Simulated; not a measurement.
# CsMg2: one candidate structure

Aim: relax CsMg2 from this start, Li2Pt type (P6/mmm, No. 191), and see where it ends.

Method: DFT PBE, scalar-relativistic, plane waves, PAW.

### Step 1. Starting point

Symmetry: P6/mmm, No. 191, hexagonal system. The conventional cell has a = 5.337 Å, b = 5.337 Å, c = 3.393 Å, α = 90.00°, β = 90.00°, γ = 120.00°. Cs (site symmetry 6/mmm) is surrounded by 2 Cs at 3.39 Å and 12 Mg at 3.52 Å. Mg (site symmetry -6m2) has 5 Mg at 3.08 to 3.39 Å and 6 Cs at 3.52 Å as nearest neighbours.

Structure file:

```cif
data_structure
_symmetry_space_group_name_H-M 'P 1'
_symmetry_Int_Tables_number 1
_cell_length_a 5.3369
_cell_length_b 5.3369
_cell_length_c 3.3926
_cell_angle_alpha 90.000
_cell_angle_beta 90.000
_cell_angle_gamma 120.000
_cell_volume 83.68
loop_
_atom_site_label
_atom_site_type_symbol
_atom_site_fract_x
_atom_site_fract_y
_atom_site_fract_z
_atom_site_occupancy
Cs1 Cs 0.00000 0.00000 0.00000 1
Mg1 Mg 0.33333 0.66667 0.50000 1
Mg2 Mg 0.66667 0.33333 0.50000 1
```

### Step 2. Quick check of gap, pressure and forces

Input file input.yaml:

```yaml
crystal:
  lattice:
    - [5.336881829, 0.0, 0.0]
    - [-2.6684409145, 4.621875241, 0.0]
    - [0.0, 0.0, 3.3926053476]
  atoms:
    - { symbol: Cs, position: [0.0, 0.0, 0.0] }
    - { symbol: Mg, position: [0.3333333333, 0.6666666667, 0.5] }
    - { symbol: Mg, position: [0.6666666667, 0.3333333333, 0.5] }
basis:
  ecutwfc: 420
kpoints:
  mp_grid: { grid: [6, 6, 6] }
hamiltonian:
  xc: pbe
scf:
  occupations: { method: gaussian, width: 0.1 }
  lower_state_search: "off"
output:
  forces: true
  stress: true
  eigenvalues: true
```

Launch:

```sh
> dft run input.yaml --threads 1 --pin off --max-ram 2560MiB --backend cpu --events-out ev --progress --plain --runs-dir out
```

Standard output, cut to the lines that bear on the results:

```text
Warning: RAYON_NUM_THREADS=1 ignored (pool sized by the plan → 1); use --threads N
[...]
Pseudopotentials: kind: paw
Pseudopotential: Cs, paw, valence charge 9, recommended cutoff 420 eV (normal), Cs.paw
Pseudopotential: Mg, paw, valence charge 10, recommended cutoff 420 eV (normal), Mg.paw
Functional definition: PBE
[...]
Crystal: 3 atoms, lattice volume = 83.683 Å³
Basis set: ecut = 420 eV, 1661 PW (Γ), exchange–correlation on 72×72×48 points (8 copies of the dense FFT grid, shifted against one another)
Bands: 19, of which v1, the nominal top of the filled ones, is band 15 counted from 1 (14 counted from 0)
Symmetry: 24 space group operations
Space group: P6/mmm (ITA 191), of the structure as read, at distance tolerance 4.4e-5 Å
[...]
Free energy (F): -9516.737623 eV
[...]
E sigma→0 (E₀):  -9516.729346 eV
Entropy (-TS):   -0.016553 eV (-5.518 meV/atom)
Fermi energy:    7.503285 eV
[...]
--- Forces (eV/Å), atoms counted from 1 ---
  atom   1  Cs     0.00000000     0.00000000     0.00000000
  atom   2  Mg     0.00000000     0.00000000    -0.00000000
  atom   3  Mg    -0.00000000    -0.00000000     0.00000000
[...]
--- Stress (GPa, compression-positive) ---
        9.280228      -0.000000      -0.000000
       -0.000000       9.280228       0.000000
       -0.000000       0.000000       5.372683
  P = ⅓ Tr σ = 7.9777 GPa (79.777 kbar)
--- Band table (eV; the first three rows and the last of 28) ---
  k-point 0: bands = ["-68.6323", "-68.6298", "-35.3955", "-35.3955", "-35.3905", "-35.3873", "-35.3785", "-35.3785", "-15.3898", "-2.3777", "-2.3777", "-0.7088", "2.2945", "6.6973", "6.6973", "8.0714", "9.2663", "11.9948", "11.9948"]
[...]
```

It took 1.9 s on 1 thread of Intel Xeon Platinum 8488C (Sapphire Rapids), shared host; peak memory 0.38 GiB.

Read-out: pressure 8.0 GPa, largest force 0.00 eV/Å, gap on this mesh none (metal). Stress or forces are large, so a loose relaxation on a coarse mesh comes first.

### Step 3. Coarse relaxation

Changes to input.yaml since step 2:

```diff
@@ -22 +22,6 @@
   eigenvalues: true
+relax:
+  adjacent_minimum: "off"
+  f_tol: 0.04
+  max_steps: 70
+  cell: { stress_tol: 0.4 }
```

Launch:

```sh
> dft run input.yaml --threads 1 --pin off --max-ram 2560MiB --backend cpu --events-out ev --progress --plain --runs-dir out
```

Standard output:

```text
Warning: RAYON_NUM_THREADS=1 ignored (pool sized by the plan → 1); use --threads N
Engine: dft, x86_64-unknown-linux-gnu
[... 4 set-up lines as earlier in the session ...]
  parameter kappa = 0.804
  parameter beta = 0.06672455060314922
  exchange = pbe_x(kappa = kappa, mu = beta*pi^2/3)
  correlation = pbe_c(beta = beta)
Crystal: 3 atoms, lattice volume = 83.683 Å³
Basis set: ecut = 420 eV, 1661 PW (Γ), exchange–correlation on 72×72×48 points (8 copies of the dense FFT grid, shifted against one another)
Bands: 19, of which v1, the nominal top of the filled ones, is band 15 counted from 1 (14 counted from 0)
[... 2 set-up lines as earlier in the session ...]
k-points: 28 of 216
Non-local potential: Cs, projectors of the file, l = 0: 3, l = 1: 2, l = 2: 2, l = 3: 2
Non-local potential: Mg, projectors of the file, l = 0: 3, l = 1: 2, l = 2: 1
PAW form: soft (Blöchl's): semilocal exchange-correlation on the pseudo side does not see the compensation charge
PAW one-centre angular grid: Cs, 194 points (default); XC on 64 Gauss nodes
PAW one-centre angular grid: Mg, 110 points (default); XC on 64 Gauss nodes
Initial density: superposition of atomic densities (neutral atoms: chi_scale 0, normalization atom), corrected by the library's trained network
Initial wavefunctions: pseudopotential atomic-orbital guess
Functional: x = pbe(κ = 0.804, μ = 0.2195149727645171), c = pbe(β = 0.06672455060314922)
SCF iter   1: F=—  HF=-9516.741113 eV  |F-HF|=—  |Δ(HF+E_count)|=         —  Δρ=2.11e-3  dr2=9.47e-3  ethr=1.77e-3  ⟨swp⟩=6.0  Hψ=2525  notcnv=0
preconditioner: auto → none  [insulator: Δε(μ)=0.153 eV  Ē_g=8.667 eV  σ=0.100 eV  W_gap=0.54  n_scr=8 (ndim 8)  ℏωp=13.5 eV  f_vac=0.000  D(μ)=3.31/eV (n_scr^D=26)  ε∞_Penn≈3.4]
SCF iter   2: F=—  HF=-9516.737629 eV  |F-HF|=—  |Δ(HF+E_count)|=   3.48e-3  Δρ=8.11e-4  dr2=6.53e-4  ethr=3.27e-5  ⟨swp⟩=2.1  Hψ=910  notcnv=0
SCF iter   3: F=—  HF=-9516.737622 eV  |F-HF|=—  |Δ(HF+E_count)|=   7.77e-6  Δρ=2.58e-4  dr2=4.75e-5  ethr=2.25e-6  ⟨swp⟩=1.9  Hψ=619  notcnv=0
SCF iter   4: F=—  HF=-9516.737622 eV  |F-HF|=—  |Δ(HF+E_count)|=   5.85e-7  Δρ=4.12e-5  dr2=8.69e-7  ethr=1.64e-7  ⟨swp⟩=2.1  Hψ=620  notcnv=0
iter 5 did not close the SCF: its close was put off for the readings that it lacked (scf_convergence_deferred on its scf_iter line)
SCF iter   5: F=-9516.737623 eV  HF=-9516.737623 eV  |F-HF|=2.20e-9  |Δ(HF+E_count)|=   8.73e-7  Δρ=4.35e-6  dr2=1.21e-8  ethr=3.00e-9  ⟨swp⟩=2.0  Hψ=687  notcnv=0
SCF iter   6: F=-9516.737623 eV  HF=-9516.737623 eV  |F-HF|=2.20e-10  |Δ(HF+E_count)|=   3.98e-9  Δρ=6.41e-7  dr2=1.47e-10  ethr=4.16e-11  ⟨swp⟩=3.0  Hψ=1846  notcnv=0
SCF 1 converged in 6 iterations: F = -9516.737623 eV  dr2 = 1.47e-10
relax step   1: F+E_penalty+E_count = -9516.73762301 eV  Δ(F+E_penalty+E_count) = +0.000e0 eV  max|allowed force component| = 3.701e-17 eV/Å  Δτ_max = 0.0000 Å  P = +7.978 GPa  Ω = 83.683 Å³  (6 SCF iters, dr2 threshold 1.00e-7 eV, accepted)
Crystal: 3 atoms, lattice volume = 94.491 Å³
Basis set: ecut = 420 eV, 1835 PW (Γ), exchange–correlation on 72×72×48 points (8 copies of the dense FFT grid, shifted against one another)
Initial density: handed on by an earlier stage of this run
Initial wavefunctions: those handed on with the density
iter 1 solved again at ethr=2.17e-5 eV; its pass at ethr=3.10e-3 eV (dr2=6.30e-3 eV) is discarded
SCF iter   1: F=—  HF=-9517.164313 eV  |F-HF|=—  |Δ(HF+E_count)|=         —  Δρ=2.22e-3  dr2=6.76e-3  ethr=2.17e-5  ⟨swp⟩=2.2  Hψ=3576  notcnv=0
preconditioner: auto → Kerker (q_TF=auto, 2.241 Å⁻¹)  [metal: Δε(μ)=0.006 eV  Ē_g=8.372 eV  σ=0.100 eV  W_gap=0.03  n_scr=20 (ndim 8)  ℏωp=12.7 eV  f_vac=0.000  D(μ)=2.74/eV (n_scr^D=26)]
SCF iter   2: F=—  HF=-9517.162171 eV  |F-HF|=—  |Δ(HF+E_count)|=   2.14e-3  Δρ=1.37e-3  dr2=2.84e-3  ethr=2.17e-5  ⟨swp⟩=1.0  Hψ=532  notcnv=0
SCF iter   3: F=—  HF=-9517.160801 eV  |F-HF|=—  |Δ(HF+E_count)|=   1.37e-3  Δρ=2.39e-4  dr2=5.07e-5  ethr=9.81e-6  ⟨swp⟩=2.0  Hψ=713  notcnv=0
SCF iter   4: F=—  HF=-9517.160766 eV  |F-HF|=—  |Δ(HF+E_count)|=   3.47e-5  Δρ=6.72e-5  dr2=4.27e-6  ethr=1.75e-7  ⟨swp⟩=2.9  Hψ=953  notcnv=0
SCF iter   5: F=—  HF=-9517.160766 eV  |F-HF|=—  |Δ(HF+E_count)|=   1.33e-7  Δρ=1.80e-5  dr2=5.87e-7  ethr=1.47e-8  ⟨swp⟩=2.6  Hψ=892  notcnv=0
SCF iter   6: F=-9517.160766 eV  HF=-9517.160766 eV  |F-HF|=6.37e-8  |Δ(HF+E_count)|=   5.35e-8  Δρ=4.55e-6  dr2=8.55e-8  ethr=1.03e-9  ⟨swp⟩=5.4  Hψ=2409  notcnv=0
SCF 2 converged in 6 iterations: F = -9517.160766 eV  dr2 = 8.55e-8
relax step   2: F+E_penalty+E_count = -9517.16076631 eV  Δ(F+E_penalty+E_count) = -4.231e-1 eV  max|allowed force component| = 4.472e-17 eV/Å  Δτ_max = 0.0000 Å  P = +4.188 GPa  Ω = 94.491 Å³  energy of the carried Pulay correction = -1.237e-4 eV  (6 SCF iters, dr2 threshold 3.00e-7 eV, accepted)
Crystal: 3 atoms, lattice volume = 106.017 Å³
Basis set: ecut = 420 eV, 2099 PW (Γ), exchange–correlation on 72×72×48 points (8 copies of the dense FFT grid, shifted against one another)
iter 1 solved again at ethr=1.41e-5 eV; its pass at ethr=3.10e-3 eV (dr2=4.08e-3 eV) is discarded
SCF iter   1: F=—  HF=-9517.377655 eV  |F-HF|=—  |Δ(HF+E_count)|=         —  Δρ=1.62e-3  dr2=4.26e-3  ethr=1.41e-5  ⟨swp⟩=2.0  Hψ=3789  notcnv=0
preconditioner: auto → Kerker (q_TF=auto, 2.198 Å⁻¹)  [metal: Δε(μ)=0.069 eV  Ē_g=8.233 eV  σ=0.100 eV  W_gap=0.36  n_scr=26 (ndim 8)  ℏωp=12.0 eV  f_vac=0.000  D(μ)=1.91/eV (n_scr^D=8)]
SCF iter   2: F=—  HF=-9517.376498 eV  |F-HF|=—  |Δ(HF+E_count)|=   1.16e-3  Δρ=1.05e-3  dr2=2.01e-3  ethr=1.41e-5  ⟨swp⟩=1.0  Hψ=532  notcnv=0
SCF iter   3: F=—  HF=-9517.375667 eV  |F-HF|=—  |Δ(HF+E_count)|=   8.31e-4  Δρ=1.96e-4  dr2=6.37e-5  ethr=6.92e-6  ⟨swp⟩=2.0  Hψ=697  notcnv=0
SCF iter   4: F=—  HF=-9517.375660 eV  |F-HF|=—  |Δ(HF+E_count)|=   6.96e-6  Δρ=5.76e-5  dr2=8.63e-6  ethr=2.20e-7  ⟨swp⟩=2.5  Hψ=828  notcnv=0
SCF iter   5: F=—  HF=-9517.375657 eV  |F-HF|=—  |Δ(HF+E_count)|=   2.73e-6  Δρ=2.07e-5  dr2=1.71e-6  ethr=2.98e-8  ⟨swp⟩=2.4  Hψ=943  notcnv=0
SCF iter   6: F=-9517.375656 eV  HF=-9517.375656 eV  |F-HF|=1.49e-7  |Δ(HF+E_count)|=   6.18e-7  Δρ=7.84e-6  dr2=2.24e-7  ethr=1.03e-9  ⟨swp⟩=3.6  Hψ=2285  notcnv=0
SCF 3 converged in 6 iterations: F = -9517.375656 eV  dr2 = 2.24e-7
relax step   3: F+E_penalty+E_count = -9517.37565634 eV  Δ(F+E_penalty+E_count) = -2.149e-1 eV  max|allowed force component| = 1.141e-16 eV/Å  Δτ_max = 0.0000 Å  P = +1.630 GPa  Ω = 106.017 Å³  energy of the carried Pulay correction = -2.397e-4 eV  (6 SCF iters, dr2 threshold 3.00e-7 eV, accepted)
Crystal: 3 atoms, lattice volume = 114.875 Å³
Basis set: ecut = 420 eV, 2251 PW (Γ), exchange–correlation on 72×72×48 points (8 copies of the dense FFT grid, shifted against one another)
iter 1 solved again at ethr=6.15e-6 eV; its pass at ethr=3.10e-3 eV (dr2=1.78e-3 eV) is discarded
SCF iter   1: F=—  HF=-9517.431250 eV  |F-HF|=—  |Δ(HF+E_count)|=         —  Δρ=1.00e-3  dr2=1.97e-3  ethr=6.15e-6  ⟨swp⟩=2.0  Hψ=3689  notcnv=0
preconditioner: auto → Kerker (q_TF=auto, 2.169 Å⁻¹)  [metal: Δε(μ)=0.028 eV  Ē_g=8.128 eV  σ=0.100 eV  W_gap=0.16  n_scr=26 (ndim 8)  ℏωp=11.5 eV  f_vac=0.000  D(μ)=1.62/eV (n_scr^D=6)]
SCF iter   2: F=—  HF=-9517.430861 eV  |F-HF|=—  |Δ(HF+E_count)|=   3.89e-4  Δρ=6.74e-4  dr2=1.01e-3  ethr=6.15e-6  ⟨swp⟩=1.0  Hψ=532  notcnv=0
SCF iter   3: F=—  HF=-9517.430511 eV  |F-HF|=—  |Δ(HF+E_count)|=   3.50e-4  Δρ=1.11e-4  dr2=3.34e-5  ethr=3.47e-6  ⟨swp⟩=2.2  Hψ=647  notcnv=0
SCF iter   4: F=—  HF=-9517.430637 eV  |F-HF|=—  |Δ(HF+E_count)|=   1.26e-4  Δρ=2.60e-5  dr2=3.39e-6  ethr=1.15e-7  ⟨swp⟩=2.2  Hψ=734  notcnv=0
SCF iter   5: F=—  HF=-9517.430635 eV  |F-HF|=—  |Δ(HF+E_count)|=   1.20e-6  Δρ=1.34e-5  dr2=5.33e-7  ethr=1.17e-8  ⟨swp⟩=2.9  Hψ=922  notcnv=0
SCF iter   6: F=-9517.430635 eV  HF=-9517.430635 eV  |F-HF|=3.62e-8  |Δ(HF+E_count)|=   1.75e-7  Δρ=5.41e-6  dr2=6.73e-8  ethr=1.03e-9  ⟨swp⟩=6.2  Hψ=2563  notcnv=0
SCF 4 converged in 6 iterations: F = -9517.430635 eV  dr2 = 6.73e-8
relax step   4: F+E_penalty+E_count = -9517.43063517 eV  Δ(F+E_penalty+E_count) = -5.498e-2 eV  max|allowed force component| = 1.388e-16 eV/Å  Δτ_max = 0.0000 Å  P = +0.309 GPa  Ω = 114.875 Å³  energy of the carried Pulay correction = -3.193e-4 eV  (6 SCF iters, dr2 threshold 3.00e-7 eV, accepted)
Basis set: ecut = 420 eV, 2251 PW (Γ), exchange–correlation on 90×90×50 points (8 copies of the dense FFT grid, shifted against one another)
Initial wavefunctions: pseudopotential atomic-orbital guess (no wavefunctions were taken with the density)
iter 1 solved again at ethr=1.81e-7 eV; its pass at ethr=3.10e-3 eV (dr2=5.24e-5 eV) is discarded
SCF iter   1: F=—  HF=-9517.436647 eV  |F-HF|=—  |Δ(HF+E_count)|=         —  Δρ=2.59e-4  dr2=8.43e-6  ethr=1.81e-7  ⟨swp⟩=3.0  Hψ=4056  notcnv=0
preconditioner: auto → Kerker (q_TF=auto, 2.169 Å⁻¹)  [metal: Δε(μ)=0.034 eV  Ē_g=8.126 eV  σ=0.100 eV  W_gap=0.19  n_scr=26 (ndim 8)  ℏωp=11.5 eV  f_vac=0.000  D(μ)=1.63/eV (n_scr^D=6)]
SCF iter   2: F=—  HF=-9517.436833 eV  |F-HF|=—  |Δ(HF+E_count)|=   1.85e-4  Δρ=1.25e-4  dr2=1.85e-6  ethr=2.91e-8  ⟨swp⟩=2.4  Hψ=869  notcnv=0
SCF iter   3: F=—  HF=-9517.436894 eV  |F-HF|=—  |Δ(HF+E_count)|=   6.19e-5  Δρ=2.74e-5  dr2=1.46e-7  ethr=6.39e-9  ⟨swp⟩=2.0  Hψ=940  notcnv=0
SCF iter   4: F=—  HF=-9517.436897 eV  |F-HF|=—  |Δ(HF+E_count)|=   2.53e-6  Δρ=1.70e-6  dr2=3.85e-9  ethr=5.03e-10  ⟨swp⟩=3.0  Hψ=949  notcnv=0
SCF iter   5: F=-9517.436897 eV  HF=-9517.436897 eV  |F-HF|=4.24e-10  |Δ(HF+E_count)|=   1.10e-8  Δρ=3.95e-7  dr2=7.24e-10  ethr=6.62e-12  ⟨swp⟩=4.8  Hψ=1857  notcnv=0
SCF 5 converged in 5 iterations: F = -9517.436897 eV  dr2 = 7.24e-10
relax step   5: F+E_penalty+E_count = -9517.43689703 eV  Δ(F+E_penalty+E_count) = -6.262e-3 eV  max|allowed force component| = 1.334e-16 eV/Å  Δτ_max = 0.0000 Å  P = +0.421 GPa  Ω = 114.875 Å³  stress off target by 5.04e-1 GPa  SCF on the basis re-selected at this cell (its energy is not comparable with the rows above)  (5 SCF iters)
basis re-selected at this cell: Δ(F+E_penalty+E_count) = -6.262e-3 eV, ΔP = +0.112 GPa vs the last step (what re-selecting the basis moved, of the pressure what is left beyond the Pulay correction that the steps carried, after the strain that the cell walked since its last selection, with what the two solves' SCF thresholds leave and, on support functions, any second-order correction that the steps lacked; it is no measure of the basis error at this ecutwfc). The dense FFT grid was sized anew with the basis: this SCF ran on 45×45×25 points, the steps before it on 36×36×24, so part of this shift can come from that change (see relax.cell in the input reference). This SCF's stress stands 5.04e-1 GPa from its target on what of the cell is left free (relax.cell.stress_tol is 4.00e-1 GPa) and its largest allowed force component is 1.33e-16 eV/Å (relax.f_tol is 4.00e-2 eV/Å): not within both, so this SCF does not close the relaxation
Crystal: 3 atoms, lattice volume = 117.994 Å³
Basis set: ecut = 420 eV, 2299 PW (Γ), exchange–correlation on 90×90×50 points (8 copies of the dense FFT grid, shifted against one another)
iter 1 solved again at ethr=1.01e-6 eV; its pass at ethr=3.10e-3 eV (dr2=2.93e-4 eV) is discarded
SCF iter   1: F=—  HF=-9517.442329 eV  |F-HF|=—  |Δ(HF+E_count)|=         —  Δρ=3.56e-4  dr2=3.01e-4  ethr=1.01e-6  ⟨swp⟩=2.1  Hψ=3414  notcnv=0
preconditioner: auto → Kerker (q_TF=auto, 2.159 Å⁻¹)  [metal: Δε(μ)=0.063 eV  Ē_g=8.093 eV  σ=0.100 eV  W_gap=0.34  n_scr=26 (ndim 8)  ℏωp=11.3 eV  f_vac=0.000  D(μ)=1.61/eV (n_scr^D=6)]
SCF iter   2: F=—  HF=-9517.442280 eV  |F-HF|=—  |Δ(HF+E_count)|=   4.91e-5  Δρ=2.42e-4  dr2=1.56e-4  ethr=1.01e-6  ⟨swp⟩=1.0  Hψ=532  notcnv=0
SCF iter   3: F=—  HF=-9517.442231 eV  |F-HF|=—  |Δ(HF+E_count)|=   4.93e-5  Δρ=4.50e-5  dr2=8.45e-6  ethr=5.38e-7  ⟨swp⟩=2.0  Hψ=594  notcnv=0
SCF iter   4: F=—  HF=-9517.442229 eV  |F-HF|=—  |Δ(HF+E_count)|=   2.13e-6  Δρ=1.51e-5  dr2=9.15e-7  ethr=2.91e-8  ⟨swp⟩=2.0  Hψ=615  notcnv=0
SCF iter   5: F=-9517.442228 eV  HF=-9517.442228 eV  |F-HF|=9.52e-8  |Δ(HF+E_count)|=   3.20e-7  Δρ=6.02e-6  dr2=1.52e-7  ethr=1.03e-9  ⟨swp⟩=5.9  Hψ=2296  notcnv=0
SCF 6 converged in 5 iterations: F = -9517.442228 eV  dr2 = 1.52e-7
relax step   6: F+E_penalty+E_count = -9517.44222812 eV  Δ(F+E_penalty+E_count) = -5.331e-3 eV  max|allowed force component| = 9.714e-17 eV/Å  Δτ_max = 0.0000 Å  P = +0.098 GPa  Ω = 117.994 Å³  energy of the carried Pulay correction = -3.795e-5 eV  (5 SCF iters, dr2 threshold 3.00e-7 eV, accepted)
iter 1 solved again at ethr=2.37e-7 eV; its pass at ethr=3.10e-3 eV (dr2=6.87e-5 eV) is discarded
SCF iter   1: F=—  HF=-9517.442241 eV  |F-HF|=—  |Δ(HF+E_count)|=         —  Δρ=3.78e-5  dr2=1.85e-7  ethr=2.37e-7  ⟨swp⟩=3.0  Hψ=4070  notcnv=0
preconditioner: auto → Kerker (q_TF=auto, 2.159 Å⁻¹)  [metal: Δε(μ)=0.065 eV  Ē_g=8.094 eV  σ=0.100 eV  W_gap=0.35  n_scr=26 (ndim 8)  ℏωp=11.3 eV  f_vac=0.000  D(μ)=1.61/eV (n_scr^D=6)]
SCF iter   2: F=—  HF=-9517.442253 eV  |F-HF|=—  |Δ(HF+E_count)|=   1.24e-5  Δρ=1.94e-5  dr2=1.04e-7  ethr=6.36e-10  ⟨swp⟩=2.1  Hψ=736  notcnv=0
SCF iter   3: F=—  HF=-9517.442258 eV  |F-HF|=—  |Δ(HF+E_count)|=   4.98e-6  Δρ=4.84e-6  dr2=1.10e-8  ethr=3.57e-10  ⟨swp⟩=2.0  Hψ=660  notcnv=0
SCF iter   4: F=-9517.442258 eV  HF=-9517.442258 eV  |F-HF|=5.73e-9  |Δ(HF+E_count)|=   3.07e-7  Δρ=7.32e-7  dr2=4.36e-10  ethr=6.62e-12  ⟨swp⟩=3.9  Hψ=2131  notcnv=0
SCF 7 converged in 4 iterations: F = -9517.442258 eV  dr2 = 4.36e-10
relax step   7: F+E_penalty+E_count = -9517.44225845 eV  Δ(F+E_penalty+E_count) = -3.033e-5 eV  max|allowed force component| = 1.126e-16 eV/Å  Δτ_max = 0.0000 Å  P = +0.097 GPa  Ω = 117.994 Å³  stress off target by 1.22e-1 GPa  SCF on the basis re-selected at this cell (its energy is not comparable with the rows above)  (4 SCF iters)
basis re-selected at this cell: Δ(F+E_penalty+E_count) = -3.033e-5 eV, ΔP = -0.001 GPa vs the last step (what re-selecting the basis moved, of the pressure what is left beyond the Pulay correction that the steps carried, after the strain that the cell walked since its last selection, with what the two solves' SCF thresholds leave and, on support functions, any second-order correction that the steps lacked; it is no measure of the basis error at this ecutwfc). This SCF's stress stands 1.22e-1 GPa from its target on what of the cell is left free (relax.cell.stress_tol is 4.00e-1 GPa) and its largest allowed force component is 1.13e-16 eV/Å (relax.f_tol is 4.00e-2 eV/Å): within both
SCF converged after 4 iterations
Free energy (F): -9517.442258 eV
Harris-Foulkes:  -9517.442258 eV  (|F-HF|=5.73e-9)
Internal energy: -9517.434207 eV  (E = F + TS)
E sigma→0 (E₀):  -9517.438233 eV
Entropy (-TS):   -0.008052 eV (-2.684 meV/atom)
Fermi energy:    4.684188 eV
--- Per-component energies (eV) ---
  E_band       = -803.227446
  E_kinetic    = 290.105386
  E_local      = -3832.182557  (includes V_loc(G=0)·N_el)
  E_nonlocal   = 223.038298
  E_hartree    = 1396.642493
  E_xc         = -229.098573
  E_vxc        = -197.160041  (∫ρ·V_xc dr)
  E_paw        = -5653.225414  (= ΣΔE_a)
  E_vpaw       = -80.313372  (= ΣTr[D̂ρ^β])
  E_aug_tail   = -0.000007  (compensation charges beyond the density's cutoff)
  E_ewald      = -1712.713834
  E_smearing   = -0.008052  (= −TS)
  E_closure    = 0.000000  (closes the sum)
  Σ components = -9517.442258   (vs F -9517.442258, Δ=0.00e0)
--- Forces (eV/Å), atoms counted from 1 ---
  atom   1  Cs     0.00000000     0.00000000     0.00000000
  atom   2  Mg    -0.00000000     0.00000000     0.00000000
  atom   3  Mg    -0.00000000    -0.00000000    -0.00000000
  max |Σ_I F_I| component: 1.85e-17 eV/Å
--- Stress (GPa, compression-positive) ---
        0.122450       0.000000       0.000000
        0.000000       0.122450       0.000000
        0.000000       0.000000       0.046078
  P = ⅓ Tr σ = 0.0970 GPa (0.970 kbar)
--- Band table (eV; the first three rows and the last of 28) ---
  k-point 0: bands = ["-71.8055", "-71.8052", "-38.5677", "-38.5672", "-38.5621", "-38.5621", "-38.5588", "-38.5588", "-18.3313", "-5.1993", "-5.1993", "-4.2893", "0.1748", "4.2284", "4.2284", "4.3419", "6.4457", "7.5694", "7.5694"]
  k-point 1: bands = ["-71.8054", "-71.8051", "-38.5685", "-38.5679", "-38.5620", "-38.5620", "-38.5588", "-38.5588", "-18.2723", "-5.1209", "-5.1209", "-4.8674", "0.5382", "4.5188", "4.5188", "4.6552", "7.0289", "7.0734", "7.0734"]
  k-point 2: bands = ["-71.8054", "-71.8051", "-38.5700", "-38.5694", "-38.5619", "-38.5619", "-38.5586", "-38.5586", "-18.1496", "-5.8235", "-4.9556", "-4.9556", "1.5109", "5.1784", "5.3820", "5.3820", "5.5822", "6.0968", "6.0968"]
  k-point 27: bands = ["-71.8052", "-71.8052", "-38.5705", "-38.5705", "-38.5621", "-38.5602", "-38.5602", "-38.5583", "-18.0845", "-6.2200", "-4.9025", "-4.9025", "3.1389", "3.1389", "4.8823", "4.8823", "5.9883", "7.0595", "7.7938"]
--- Relaxed structure (5 steps of the walk, 5 accepted, 2 SCFs on fresh bases) ---
  F+E_penalty+E_count = -9517.44225845 eV   max|allowed force component| = 1.126e-16 eV/Å   (the final SCF, on the basis selected at the relaxed cell)
  cell:  # Å, volume = 117.9935 Å³
    - [6.109954424142168, -4.6997889104330866e-34, 0.0]
    - [-3.054977212071084, 5.291375747272238, 1.88679887258686e-17]
    - [0.0, 1.3849711667382632e-17, 3.6496530797419555]
  atoms:
    - { symbol: Cs, position: [2.918944422039699e-34, 4.398487510858878e-35, -7.884508884683862e-37] }
    - { symbol: Mg, position: [0.3333333333333333, 0.6666666666666666, 0.5000000000000001] }
    - { symbol: Mg, position: [0.6666666666666666, 0.3333333333333333, 0.5000000000000001] }
```

It took 19 s on 1 thread of Intel Xeon Platinum 8488C (Sapphire Rapids), shared host; peak memory 0.43 GiB.

The steps of the relaxation:

| step | energy from step 1 (eV/cell) | largest force component (eV/Å) | pressure (GPa) | volume (Å³) |
| --- | --- | --- | --- | --- |
| 1 | 0.0000 | 0.0000 | 7.98 | 83.68 |
| 2 | -0.4231 | 0.0000 | 4.19 | 94.49 |
| 3 | -0.6380 | 0.0000 | 1.63 | 106.02 |
| 4 | -0.6930 | 0.0000 | 0.31 | 114.88 |
| 5 | -0.6993 | 0.0000 | 0.42 | 114.88 |
| 6 | -0.7046 | 0.0000 | 0.10 | 117.99 |
| 7 | -0.7046 | 0.0000 | 0.10 | 117.99 |

Step 1 is the start. Steps 5, 7 each repeat the geometry before them on a plane-wave basis chosen anew, so the energy can jump there without any move.

|  | before | after | change |
| --- | --- | --- | --- |
| a (Å) | 5.337 | 6.110 | +14.5 % |
| b (Å) | 5.337 | 6.110 | +14.5 % |
| c (Å) | 3.393 | 3.650 | +7.6 % |
| volume (Å³/atom) | 27.89 | 39.33 | +41.0 % |
| shortest distance (Å) | 3.081 | 3.528 | +14.5 % |
| space group (0.01 Å) | P6/mmm | P6/mmm | same |

Forces and stress were held to the start's 24 operations: a distortion of lower symmetry was not tested.

(Part 1 of 2 ends here.)
